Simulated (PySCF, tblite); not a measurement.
# C₃H₉NSSi: a rotation path, then NMR shifts on frames, part 2 of 2

tblite 0.8.0 and PySCF 2.14.0. Atoms count from 0.

**5. Shielding tensors: image 5, PBE0/pcSseg-1**

What the job is given:

```
{"job": {"kind": "nmr", "xc": "PBE0", "basis": "pcSseg-1", "pop": false}, "charge": 0, "multiplicity": 1}
C     -1.887000     0.511300     0.381700
N     -2.139100    -0.753200    -0.217100
C     -1.259800    -1.362700    -0.876800
Si     0.552400    -0.906000    -1.295000
S      1.814900    -0.853200     0.457200
C      2.026400     0.934600     0.743000
H     -2.672500     1.200600     0.069400
H     -1.961600     0.392500     1.464300
H     -0.904800     0.933900     0.125700
H     -1.586700    -2.323300    -1.269200
H      0.687800     0.395500    -1.944200
H      1.092400    -1.983500    -2.109800
H      2.677200     1.030400     1.605300
H      2.488500     1.394100    -0.125000
H      1.067500     1.397000     0.957200
```

With the program's defaults for keys left out, this is: GIAO PBE0/pcSseg-1 NMR shielding, non-relativistic, gas phase.

Log:

```text
coarse grid: 13152 points
cycle   1  E = -861.5651443400  dE =  4.374e-01  |g| = 3.399e-01  |ddm| = 3.409e+00
cycle   2  E = -861.5464953826  dE =  1.865e-02  |g| = 4.503e-01  |ddm| = 8.846e-01
cycle   3  E = -861.5947989518  dE = -4.830e-02  |g| = 1.197e-01  |ddm| = 5.135e-01
cycle   4  E = -861.5977334754  dE = -2.935e-03  |g| = 3.493e-02  |ddm| = 1.015e-01
cycle   5  E = -861.5980029169  dE = -2.694e-04  |g| = 5.067e-03  |ddm| = 3.245e-02
cycle   6  E = -861.5980098197  dE = -6.903e-06  |g| = 1.895e-03  |ddm| = 9.211e-03
final grid: 116640 points
cycle   7  E = -861.6338719223  dE = -2.343e-05  |g| = 8.863e-03  |ddm| = 2.494e-02
cycle   8  E = -861.6338586578  dE =  1.326e-05  |g| = 1.135e-02  |ddm| = 1.751e-02
cycle   9  E = -861.6338912232  dE = -3.257e-05  |g| = 1.388e-03  |ddm| = 1.057e-02
cycle  10  E = -861.6338916445  dE = -4.213e-07  |g| = 3.552e-04  |ddm| = 1.144e-03
cycle  11  E = -861.6338916710  dE = -2.644e-08  |g| = 9.009e-05  |ddm| = 3.498e-04
cycle  12  E = -861.6338916731  dE = -2.100e-09  |g| = 2.388e-05  |ddm| = 1.149e-04
cycle  13  E = -861.6338916732  dE = -1.401e-10  |g| = 4.702e-06  |ddm| = 2.946e-05
converged SCF energy = -861.6338916732

GIAO shielding tensors (ppm)
atom      isotropic    diamagn.    paramagn.     s11        s22        s33       span
  0 C      131.840     251.329    -119.488    109.291    116.912    169.318     60.027
  1 N     -200.894     325.809    -526.703   -704.020   -184.826    286.164    990.183
  2 C       14.054     257.843    -243.789    -88.114     15.068    115.208    203.322
  3 Si     398.325     880.181    -481.856    352.868    389.152    452.957    100.088
  4 S      714.130    1058.518    -344.387    623.232    676.940    842.219    218.986
  5 C      170.118     251.367     -81.249    153.855    166.389    190.111     36.256
  6 H       27.319      29.538      -2.219     24.617     26.282     31.058      6.441
  7 H       27.379      30.764      -3.384     25.087     26.704     30.347      5.260
  8 H       28.752      34.304      -5.553     26.171     27.970     32.115      5.944
  9 H       23.169      28.628      -5.458     21.110     21.447     26.951      5.841
 10 H       26.779      30.265      -3.486     24.566     25.120     30.652      6.086
 11 H       27.001      29.352      -2.352     22.581     25.164     33.257     10.677
 12 H       29.620      29.297       0.323     24.002     26.679     38.179     14.176
 13 H       29.684      30.110      -0.426     24.152     27.474     37.427     13.276
 14 H       29.487      32.270      -2.783     23.580     28.831     36.049     12.469
```

Run time: 16 s. Hardware: 1 thread of Arm Neoverse V1, shared host; peak memory 0.76 GiB.

This run: δ C2 172.9, C0 55.1, C5 16.8, N1 468.6, H9 8.55, H10 4.94 ppm.

**6. NMR shieldings: image 6, PBE0/pcSseg-1**

What the job is given:

```
{"job": {"kind": "nmr", "xc": "PBE0", "basis": "pcSseg-1", "pop": false}, "charge": 0, "multiplicity": 1}
C     -1.792000     0.616200     0.308600
N     -2.048100    -0.704500    -0.154600
C     -1.196000    -1.360200    -0.805800
Si     0.582400    -0.931800    -1.376100
S      1.996200    -0.858500     0.252000
C      1.877700     0.863800     0.838900
H     -2.648600     1.240300     0.052300
H     -1.725500     0.581800     1.398200
H     -0.874400     1.060600    -0.102100
H     -1.527000    -2.359800    -1.081500
H      0.682200     0.342600    -2.084100
H      1.057000    -2.054300    -2.168000
H      2.685900     0.998200     1.550100
H      2.000400     1.549000     0.005300
H      0.925400     1.024700     1.333800
```

With the program's defaults for keys left out, this is: GIAO PBE0/pcSseg-1 NMR shielding, non-relativistic, gas phase.

Log:

```text
coarse grid: 13152 points
cycle   1  E = -861.5650488021  dE =  4.341e-01  |g| = 3.391e-01  |ddm| = 3.405e+00
cycle   2  E = -861.5475269362  dE =  1.752e-02  |g| = 4.446e-01  |ddm| = 8.746e-01
cycle   3  E = -861.5944183399  dE = -4.689e-02  |g| = 1.198e-01  |ddm| = 5.067e-01
cycle   4  E = -861.5973664640  dE = -2.948e-03  |g| = 3.479e-02  |ddm| = 1.016e-01
cycle   5  E = -861.5976328338  dE = -2.664e-04  |g| = 5.386e-03  |ddm| = 3.314e-02
cycle   6  E = -861.5976406951  dE = -7.861e-06  |g| = 1.966e-03  |ddm| = 9.706e-03
final grid: 116640 points
cycle   7  E = -861.6341179410  dE = -2.475e-05  |g| = 9.152e-03  |ddm| = 2.565e-02
cycle   8  E = -861.6341032156  dE =  1.473e-05  |g| = 1.182e-02  |ddm| = 1.836e-02
cycle   9  E = -861.6341387050  dE = -3.549e-05  |g| = 1.366e-03  |ddm| = 1.109e-02
cycle  10  E = -861.6341391077  dE = -4.027e-07  |g| = 3.829e-04  |ddm| = 1.153e-03
cycle  11  E = -861.6341391385  dE = -3.085e-08  |g| = 9.056e-05  |ddm| = 3.613e-04
cycle  12  E = -861.6341391406  dE = -2.095e-09  |g| = 2.577e-05  |ddm| = 1.149e-04
cycle  13  E = -861.6341391408  dE = -1.753e-10  |g| = 4.432e-06  |ddm| = 3.137e-05
converged SCF energy = -861.6341391408

GIAO shielding tensors (ppm)
atom      isotropic    diamagn.    paramagn.     s11        s22        s33       span
  0 C      132.357     251.583    -119.226    109.593    118.173    169.304     59.711
  1 N     -195.689     326.180    -521.869   -691.050   -183.398    287.381    978.431
  2 C       13.181     257.910    -244.729    -92.210     15.127    116.626    208.836
  3 Si     401.955     879.951    -477.996    361.310    389.709    454.846     93.536
  4 S      694.887    1057.988    -363.101    619.502    643.363    821.795    202.293
  5 C      168.817     251.767     -82.950    155.726    162.538    188.187     32.461
  6 H       27.297      29.496      -2.199     24.522     26.299     31.070      6.548
  7 H       27.609      31.189      -3.580     25.218     27.295     30.313      5.095
  8 H       28.586      34.257      -5.671     26.212     27.981     31.565      5.353
  9 H       23.127      28.805      -5.678     20.919     21.580     26.883      5.963
 10 H       26.633      29.841      -3.208     24.038     24.976     30.886      6.848
 11 H       27.157      29.204      -2.047     23.055     25.065     33.351     10.296
 12 H       29.483      29.244       0.239     23.787     26.703     37.959     14.172
 13 H       29.723      30.887      -1.165     24.915     27.458     36.795     11.880
 14 H       29.385      32.789      -3.404     23.453     28.232     36.471     13.018
```

Run time: 16 s. Hardware: 1 thread of Arm Neoverse V1, shared host; peak memory 0.76 GiB.

Key values: δ C2 173.7, C0 54.6, C5 18.1, N1 463.4, H9 8.59, H10 5.08 ppm.

**7. NMR shieldings: image 8, PBE0/pcSseg-1**

What the job is given:

```
{"job": {"kind": "nmr", "xc": "PBE0", "basis": "pcSseg-1", "pop": false}, "charge": 0, "multiplicity": 1}
C     -1.920600     0.819300     0.026400
N     -1.748200    -0.580800     0.218400
C     -0.842500    -1.243700    -0.347500
Si     0.583500    -0.765100    -1.526100
S      2.352600    -0.718900    -0.301100
C      1.842400     0.478700     0.974800
H     -2.920600     0.980200    -0.379400
H     -1.886700     1.297800     1.006700
H     -1.176800     1.279400    -0.636200
H     -0.845800    -2.302600    -0.085200
H      0.476600     0.516000    -2.220400
H      0.807500    -1.869600    -2.441300
H      2.636600     0.506400     1.713000
H      1.720800     1.460000     0.526300
H      0.916800     0.150900     1.438200
```

Method: GIAO PBE0/pcSseg-1 NMR shielding, non-relativistic, gas phase.

Log:

```text
coarse grid: 13152 points
cycle   1  E = -861.5676523589  dE =  4.381e-01  |g| = 3.361e-01  |ddm| = 3.402e+00
cycle   2  E = -861.5525781960  dE =  1.507e-02  |g| = 4.315e-01  |ddm| = 8.570e-01
cycle   3  E = -861.5965144663  dE = -4.394e-02  |g| = 1.164e-01  |ddm| = 4.897e-01
cycle   4  E = -861.5992864121  dE = -2.772e-03  |g| = 3.520e-02  |ddm| = 1.009e-01
cycle   5  E = -861.5995585322  dE = -2.721e-04  |g| = 5.642e-03  |ddm| = 3.503e-02
cycle   6  E = -861.5995671450  dE = -8.613e-06  |g| = 2.147e-03  |ddm| = 1.024e-02
final grid: 116640 points
cycle   7  E = -861.6352916989  dE = -2.328e-05  |g| = 9.231e-03  |ddm| = 2.475e-02
cycle   8  E = -861.6352759238  dE =  1.578e-05  |g| = 1.200e-02  |ddm| = 1.810e-02
cycle   9  E = -861.6353126341  dE = -3.671e-05  |g| = 1.260e-03  |ddm| = 1.127e-02
cycle  10  E = -861.6353129715  dE = -3.374e-07  |g| = 4.029e-04  |ddm| = 1.127e-03
cycle  11  E = -861.6353130069  dE = -3.538e-08  |g| = 7.434e-05  |ddm| = 3.580e-04
cycle  12  E = -861.6353130082  dE = -1.336e-09  |g| = 2.541e-05  |ddm| = 8.931e-05
cycle  13  E = -861.6353130084  dE = -1.660e-10  |g| = 4.027e-06  |ddm| = 2.849e-05
converged SCF energy = -861.6353130084

GIAO shielding tensors (ppm)
atom      isotropic    diamagn.    paramagn.     s11        s22        s33       span
  0 C      135.129     250.295    -115.167    114.185    119.186    172.015     57.831
  1 N     -199.096     326.931    -526.027   -706.477   -175.084    284.274    990.751
  2 C       15.967     258.098    -242.131    -84.204     17.756    114.350    198.554
  3 Si     414.299     879.952    -465.654    389.956    397.228    455.712     65.756
  4 S      712.729    1057.467    -344.739    613.630    652.480    872.076    258.446
  5 C      172.894     252.713     -79.819    162.547    165.344    190.790     28.243
  6 H       27.570      28.641      -1.072     25.239     25.890     31.580      6.342
  7 H       27.634      30.681      -3.047     25.796     26.641     30.464      4.668
  8 H       28.295      32.708      -4.413     25.576     29.167     30.141      4.564
  9 H       23.264      30.137      -6.874     20.509     22.264     27.017      6.508
 10 H       26.265      29.387      -3.122     22.515     24.918     31.362      8.847
 11 H       27.299      28.777      -1.478     23.823     24.673     33.401      9.578
 12 H       29.686      29.638       0.048     23.670     26.947     38.442     14.771
 13 H       29.815      31.879      -2.064     25.022     27.040     37.384     12.362
 14 H       30.090      33.544      -3.454     24.710     29.015     36.546     11.836
```

Wall time 16 s (1 thread of Arm Neoverse V1, shared host); peak memory 0.76 GiB.

In short: δ C2 171.0, C0 51.8, C5 14.0, N1 466.8, H9 8.45, H10 5.45 ppm.

**8. Side by side: NMR shifts**

Shifts (ppm) of some atoms, chosen among heavy atoms and hydrogens apart, with basis size and wall time:

```csv
frame,C2,C5,H8,H14,N1,Si3,S4,functions,time
image 0,167.5,15.2,3.59,2.00,483.7,-54.3,-225,161,16 s
image 2,168.8,15.2,3.82,2.05,489.0,-53.6,-225,161,15 s
image 5,172.9,16.8,2.97,2.23,468.6,-49.2,-210,161,16 s
image 6,173.7,18.1,3.13,2.33,463.4,-52.8,-191,161,16 s
image 8,171.0,14.0,3.42,1.63,466.8,-65.1,-209,161,16 s
```

**9. Outcome**

What follows sums up all 2 parts.

```
                                        quantity                                                     value
                                         barrier                        0.089 eV (2.1 kcal/mol) at image 5
                           end to end (GFN2-xTB)                                                  0.027 eV
 13C shifts against TMS (PBE0/pcSseg-1, image 0)                                     167.5, 54.7, 15.2 ppm
  1H shifts against TMS (PBE0/pcSseg-1, image 0)  8.60, 5.14, 4.59, 4.34, 4.28, 3.59, 2.15, 2.00, 1.95 ppm
 15N shifts against NH3 (PBE0/pcSseg-1, image 0)                                                 483.7 ppm
29Si shifts against TMS (PBE0/pcSseg-1, image 0)                                                 -54.3 ppm
 33S shifts against CS2 (PBE0/pcSseg-1, image 0)                                                  -225 ppm
                        range of the shift of S4                                          -225 to -191 ppm
```

In words: Along the band the dihedral turns by 133°, and the top (dihedral 255°) lies 2.1 kcal/mol above the start (GFN2-xTB, rough), so at room temperature this motion is fast. Ends this close can change order at a higher level. The top was not checked by a frequency run. Shifts at one fixed geometry are not the observed spectrum, which averages over the motion. In the first frame run (image 0): The largest span, 1024 ppm, is at N1, where the paramagnetic term is -541 ppm. In ppm, S4 moves most: its shift spreads over 34 ppm, from -225 (image 2) to -191 (image 6).
